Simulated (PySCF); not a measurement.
# C5H4BrN: NMR shieldings, spin-spin couplings, relativistic core levels, part 2 of 2

PySCF 2.14.0. Atoms count from 0. The steps go on from the part before.

### Step 7. Spin-spin couplings: PBE0/pcJ-1 Br:dyall-v2z, non-relativistic

What the job is given:

```
{"job": {"kind": "hj", "xc": "PBE0", "basis": {"default": "pcJ-1", "Br": "dyall-v2z"}, "rel": "nr", "atoms": [0]}, "charge": 0, "multiplicity": 1}
Br    -0.510183     3.203118     0.323121
C      0.030177     1.405565     0.190639
C     -0.918285     0.387587     0.134322
C     -0.452159    -0.923777     0.036954
N      0.835031    -1.254338    -0.004859
C      1.723300    -0.267014     0.049231
C      1.383647     1.082858     0.147537
H     -1.986484     0.605655     0.164989
H     -1.172064    -1.749146    -0.009533
H      2.780446    -0.554648     0.012916
H      2.152233     1.855754     0.189119
```

Method: PBE0/pcJ-1 Br:dyall-v2z indirect spin-spin coupling, non-relativistic, Gaussian nuclei, gas phase.

The program printed:

```text
non-relativistic SCF
coarse grid: 48240 points
cycle   1  E = -2821.2064975767  dE = -2.022e+01  |g| = 2.234e+00  |ddm| = 3.376e+00
cycle   2  E = -2821.1876719911  dE =  1.883e-02  |g| = 9.957e-01  |ddm| = 8.212e-01
cycle   3  E = -2821.1999406068  dE = -1.227e-02  |g| = 6.083e-01  |ddm| = 8.907e-01
cycle   4  E = -2821.2490498626  dE = -4.911e-02  |g| = 2.319e-01  |ddm| = 6.205e-01
cycle   5  E = -2821.2613035723  dE = -1.225e-02  |g| = 2.918e-02  |ddm| = 2.229e-01
cycle   6  E = -2821.2614684211  dE = -1.648e-04  |g| = 9.831e-03  |ddm| = 3.486e-02
cycle   7  E = -2821.2614915839  dE = -2.316e-05  |g| = 2.243e-03  |ddm| = 9.590e-03
cycle   8  E = -2821.2614924539  dE = -8.700e-07  |g| = 6.639e-04  |ddm| = 2.412e-03
final grid: 101600 points
cycle   9  E = -2821.2615162142  dE =  9.497e-08  |g| = 9.565e-04  |ddm| = 1.802e-03
cycle  10  E = -2821.2615158658  dE =  3.484e-07  |g| = 1.525e-03  |ddm| = 2.032e-03
cycle  11  E = -2821.2615164291  dE = -5.633e-07  |g| = 1.762e-04  |ddm| = 1.325e-03
cycle  12  E = -2821.2615164369  dE = -7.799e-09  |g| = 2.528e-05  |ddm| = 1.817e-04
converged SCF energy = -2821.2615164369
two-component SCF
cycle   1  E = -2821.2615164368  dE = -2.821e+03  |FDS-SDF| = 2.528e-05
cycle   2  E = -2821.2615164368  dE =  5.321e-11  |FDS-SDF| = 3.332e-05
converged, E = -2821.2615164368

Indirect spin-spin couplings
  i        j     bonds      J/Hz   K/1e19 T2/J   anisotropy/Hz
  0  79Br   1  13C    1     -172.60     -227.25       197.3
  0  79Br   2  13C    2        0.02        0.03       -45.5
  0  79Br   3  13C    3        0.46        0.61        18.7
  0  79Br   4  15N    4       -4.83       15.77         4.1
  0  79Br   5  13C    3        0.56        0.74        18.8
  0  79Br   6  13C    2        0.27        0.35       -45.5
  0  79Br   7   1H    3        4.14        1.37        17.7
  0  79Br   8   1H    4        4.13        1.37         6.1
  0  79Br   9   1H    4        4.12        1.36         6.1
  0  79Br  10   1H    3        4.27        1.41        17.8
```

Run time: 1.9 min. Hardware: 1 thread of Arm Neoverse V2, shared host; peak memory 1.2 GiB.

### Step 8. NMR shieldings: PBE0/pcJ-1 Br:dyall-v2z, spin-free

The job, as its differences from that of step 7:

```diff
@@ -1,2 +1,2 @@
-{"job": {"kind": "hj", "xc": "PBE0", "basis": {"default": "pcJ-1", "Br": "dyall-v2z"}, "rel": "nr", "atoms": [0]}, "charge": 0, "multiplicity": 1}
+{"job": {"kind": "hnmr", "xc": "PBE0", "basis": {"default": "pcJ-1", "Br": "dyall-v2z"}, "rel": "sf"}, "charge": 0, "multiplicity": 1}
 Br    -0.510183     3.203118     0.323121
```

Method: PBE0/pcJ-1 Br:dyall-v2z GIAO NMR shielding, spin-free X2C, Gaussian nuclei, gas phase.

The program printed:

```text
spin-free SCF
coarse grid: 48240 points
cycle   1  E = -2853.4837703163  dE =  1.092e+00  |g| = 3.921e-01  |ddm| = 3.317e+00
cycle   2  E = -2853.4587024211  dE =  2.507e-02  |g| = 4.826e-01  |ddm| = 7.810e-01
cycle   3  E = -2853.5075734608  dE = -4.887e-02  |g| = 1.359e-01  |ddm| = 5.270e-01
cycle   4  E = -2853.5110792339  dE = -3.506e-03  |g| = 6.364e-02  |ddm| = 1.614e-01
cycle   5  E = -2853.5121049455  dE = -1.026e-03  |g| = 9.478e-03  |ddm| = 6.281e-02
cycle   6  E = -2853.5121259149  dE = -2.097e-05  |g| = 2.552e-03  |ddm| = 1.026e-02
cycle   7  E = -2853.5121270414  dE = -1.126e-06  |g| = 5.966e-04  |ddm| = 2.013e-03
final grid: 101600 points
cycle   8  E = -2853.5123012979  dE = -2.977e-08  |g| = 9.481e-04  |ddm| = 1.776e-03
cycle   9  E = -2853.5123011510  dE =  1.469e-07  |g| = 1.159e-03  |ddm| = 1.496e-03
cycle  10  E = -2853.5123014271  dE = -2.761e-07  |g| = 1.758e-04  |ddm| = 9.574e-04
cycle  11  E = -2853.5123014297  dE = -2.569e-09  |g| = 1.141e-04  |ddm| = 2.343e-04
cycle  12  E = -2853.5123014331  dE = -3.432e-09  |g| = 2.290e-05  |ddm| = 1.236e-04
converged SCF energy = -2853.5123014331
check of the scalar solution
cycle   1  E = -2853.5123014331  dE = -2.854e+03  |FDS-SDF| = 2.290e-05
cycle   2  E = -2853.5123014330  dE =  1.687e-10  |FDS-SDF| = 3.205e-05
converged, E = -2853.5123014330

Field gradients (au) and densities at the nuclei (bohr^-3)
atom        Vxx        Vyy        Vzz        centre      nuclear mean
  0 Br    -3.7566    -4.4432     8.1997      40813.941      40754.188
  1 C      0.1533     0.2263    -0.3795        125.929        125.927
  2 C     -0.0897    -0.1552     0.2449        125.882        125.879
  3 C     -0.0962    -0.2117     0.3078        125.901        125.899
  4 N      0.3714     0.7329    -1.1043        204.726        204.721
  5 C     -0.0967    -0.2115     0.3081        125.901        125.899
  6 C     -0.0901    -0.1551     0.2452        125.882        125.880
  7 H     -0.1359    -0.1607     0.2967          0.470          0.470
  8 H     -0.1327    -0.1528     0.2855          0.476          0.476
  9 H     -0.1327    -0.1528     0.2855          0.476          0.476
 10 H     -0.1358    -0.1606     0.2964          0.470          0.470
without picture change
  0 Br                           8.4795                     66241.377

Core orbital energies (eV)
atom   shell        mean    spread
  0 Br 1s       -13365.291   0.000
  0 Br 2s        -1754.476   0.000
  0 Br 3s         -247.464   0.000
  0 Br 4s          -22.891   0.000
  0 Br 2p        -1546.233   0.108
  0 Br 3p         -181.083   0.369
  0 Br 3d          -71.173   0.405

Shielding tensors (ppm)
atom      isotropic    diamagn.    paramagn.     s11        s22        s33       span
  0 Br     1979.95     3137.09    -1157.14    1510.28    1534.44    2895.13    1384.85
  1 C        26.06      251.75     -225.69     -70.46      19.57     129.06     199.52
  2 C        50.35      254.32     -203.97     -57.11      56.72     151.45     208.56
  3 C        27.26      251.50     -224.24     -80.88      22.94     139.72     220.60
  4 N       -92.09      329.04     -421.13    -408.94    -173.94     306.62     715.56
  5 C        27.26      250.89     -223.63     -80.93      22.99     139.71     220.64
  6 C        50.23      254.65     -204.42     -57.29      56.77     151.20     208.49
  7 H        23.97       30.25       -6.28      19.94      22.06      29.91       9.97
  8 H        22.70       29.23       -6.53      18.73      22.51      26.87       8.14
  9 H        22.70       28.37       -5.67      18.73      22.50      26.87       8.14
 10 H        23.97       29.83       -5.87      19.93      22.05      29.92      10.00
```

Run time: 60 s. Hardware: 1 thread of Arm Neoverse V2, shared host; peak memory 1.4 GiB.

### Step 9. Spin-spin couplings: PBE0/pcJ-1 Br:dyall-v2z, spin-free

The job, as its differences from that of step 8:

```diff
@@ -1,2 +1,2 @@
-{"job": {"kind": "hnmr", "xc": "PBE0", "basis": {"default": "pcJ-1", "Br": "dyall-v2z"}, "rel": "sf"}, "charge": 0, "multiplicity": 1}
+{"job": {"kind": "hj", "xc": "PBE0", "basis": {"default": "pcJ-1", "Br": "dyall-v2z"}, "rel": "sf", "atoms": [0]}, "charge": 0, "multiplicity": 1}
 Br    -0.510183     3.203118     0.323121
```

With the program's defaults for keys left out, this is: PBE0/pcJ-1 Br:dyall-v2z indirect spin-spin coupling, X2C without spin-orbit coupling, Gaussian nuclei, gas phase.

The program printed:

```text
spin-free SCF
coarse grid: 48240 points
cycle   1  E = -2853.4837703163  dE =  1.092e+00  |g| = 3.921e-01  |ddm| = 3.317e+00
cycle   2  E = -2853.4587024211  dE =  2.507e-02  |g| = 4.826e-01  |ddm| = 7.810e-01
cycle   3  E = -2853.5075734608  dE = -4.887e-02  |g| = 1.359e-01  |ddm| = 5.270e-01
cycle   4  E = -2853.5110792339  dE = -3.506e-03  |g| = 6.364e-02  |ddm| = 1.614e-01
cycle   5  E = -2853.5121049455  dE = -1.026e-03  |g| = 9.478e-03  |ddm| = 6.281e-02
cycle   6  E = -2853.5121259149  dE = -2.097e-05  |g| = 2.552e-03  |ddm| = 1.026e-02
cycle   7  E = -2853.5121270414  dE = -1.126e-06  |g| = 5.966e-04  |ddm| = 2.013e-03
final grid: 101600 points
cycle   8  E = -2853.5123012979  dE = -2.977e-08  |g| = 9.481e-04  |ddm| = 1.776e-03
cycle   9  E = -2853.5123011510  dE =  1.469e-07  |g| = 1.159e-03  |ddm| = 1.496e-03
cycle  10  E = -2853.5123014271  dE = -2.761e-07  |g| = 1.758e-04  |ddm| = 9.574e-04
cycle  11  E = -2853.5123014297  dE = -2.569e-09  |g| = 1.141e-04  |ddm| = 2.343e-04
cycle  12  E = -2853.5123014331  dE = -3.432e-09  |g| = 2.290e-05  |ddm| = 1.236e-04
converged SCF energy = -2853.5123014331
two-component SCF
cycle   1  E = -2853.5123014331  dE = -2.854e+03  |FDS-SDF| = 2.290e-05
cycle   2  E = -2853.5123014329  dE =  1.660e-10  |FDS-SDF| = 3.205e-05
converged, E = -2853.5123014329

Indirect spin-spin couplings
  i        j     bonds      J/Hz   K/1e19 T2/J   anisotropy/Hz
  0  79Br   1  13C    1     -203.11     -267.42       204.2
  0  79Br   2  13C    2       -1.50       -1.97       -48.3
  0  79Br   3  13C    3       -0.60       -0.79        20.0
  0  79Br   4  15N    4       -5.15       16.82         4.2
  0  79Br   5  13C    3       -0.50       -0.65        20.0
  0  79Br   6  13C    2       -1.23       -1.62       -48.3
  0  79Br   7   1H    3        3.63        1.20        19.6
  0  79Br   8   1H    4        4.21        1.39         6.6
  0  79Br   9   1H    4        4.20        1.39         6.6
  0  79Br  10   1H    3        3.76        1.25        19.7
```

Wall time 2.3 min (1 thread of Arm Neoverse V2, shared host); peak memory 1.3 GiB.

### Step 10. Shieldings side by side

```
                                              run     Br0    C1     N4    C3    C5    C2    C6     time
      step 3, PBE0/pcJ-1 Br:dyall-v2z, spin–orbit  2302.5  43.6  -89.8  28.3  28.3  51.0  50.9  3.4 min
step 6, PBE0/pcJ-1 Br:dyall-v2z, non-relativistic  1999.3  27.9  -92.1  27.3  27.3  50.2  50.1     58 s
       step 8, PBE0/pcJ-1 Br:dyall-v2z, spin-free  1980.0  26.1  -92.1  27.3  27.3  50.4  50.2     60 s
```

### Step 11. Results

This closing draws on all 2 parts.

| quantity | value |
| --- | --- |
| point group | C2v |
| rotational constants (main isotopes) | 6.04, 0.99, 0.85 GHz |
| energy from spin-orbit coupling (step 3, PBE0/pcJ-1 Br:dyall-v2z, spin–orbit) | -0.0780 Eh |
| shieldings (step 3, PBE0/pcJ-1 Br:dyall-v2z, spin–orbit) | Br0 2302.5, C1 43.6, C2 51.0, C3 28.3, N4 -89.8, C5 28.3, C6 50.9 ppm |
| surface potential, least and greatest | -1.58 V and 1.21 V |
| energy from spin-orbit coupling (step 4, PBE0/pcJ-1 Br:dyall-v2z, spin–orbit) | -0.0780 Eh |
| largest reduced coupling (step 4, PBE0/pcJ-1 Br:dyall-v2z, spin–orbit) | Br0–C1: J = -185.8 Hz, K = -245·10¹⁹ T²/J |
| Br0 3d5/2 binding energy (step 5, PBE0/pcJ-1 Br:dyall-v2z, spin–orbit) | 76.2 eV, 3d3/2 77.3 eV |
| energy from spin-orbit coupling (step 5, PBE0/pcJ-1 Br:dyall-v2z, spin–orbit) | -0.0780 Eh |
| shieldings (step 6, PBE0/pcJ-1 Br:dyall-v2z, non-relativistic) | Br0 1999.3, C1 27.9, C2 50.2, C3 27.3, N4 -92.1, C5 27.3, C6 50.1 ppm |
| largest reduced coupling (step 7, PBE0/pcJ-1 Br:dyall-v2z, non-relativistic) | Br0–C1: J = -172.6 Hz, K = -227·10¹⁹ T²/J |
| shieldings (step 8, PBE0/pcJ-1 Br:dyall-v2z, spin-free) | Br0 1980.0, C1 26.1, C2 50.4, C3 27.3, N4 -92.1, C5 27.3, C6 50.2 ppm |
| largest reduced coupling (step 9, PBE0/pcJ-1 Br:dyall-v2z, spin-free) | Br0–C1: J = -203.1 Hz, K = -267·10¹⁹ T²/J |

What this shows: Over 6 steps the energy fell by 0.134 eV; of the close pairs, C2–H7 changed most, 1.045 to 1.091 Å. No frequency check was run at this level, so the end point may be a saddle. In step 3, Br0 has the widest tensor, 1225 ppm. At PBE0/dyall-v2z+pcJ-1, counted by nearest atom on the grid, the HOMO lies on N4 66 %, the LUMO on C1 29 %; N4 23 %. Br0 moves most between the runs, by 323 ppm; the labels say what changes from run to run.
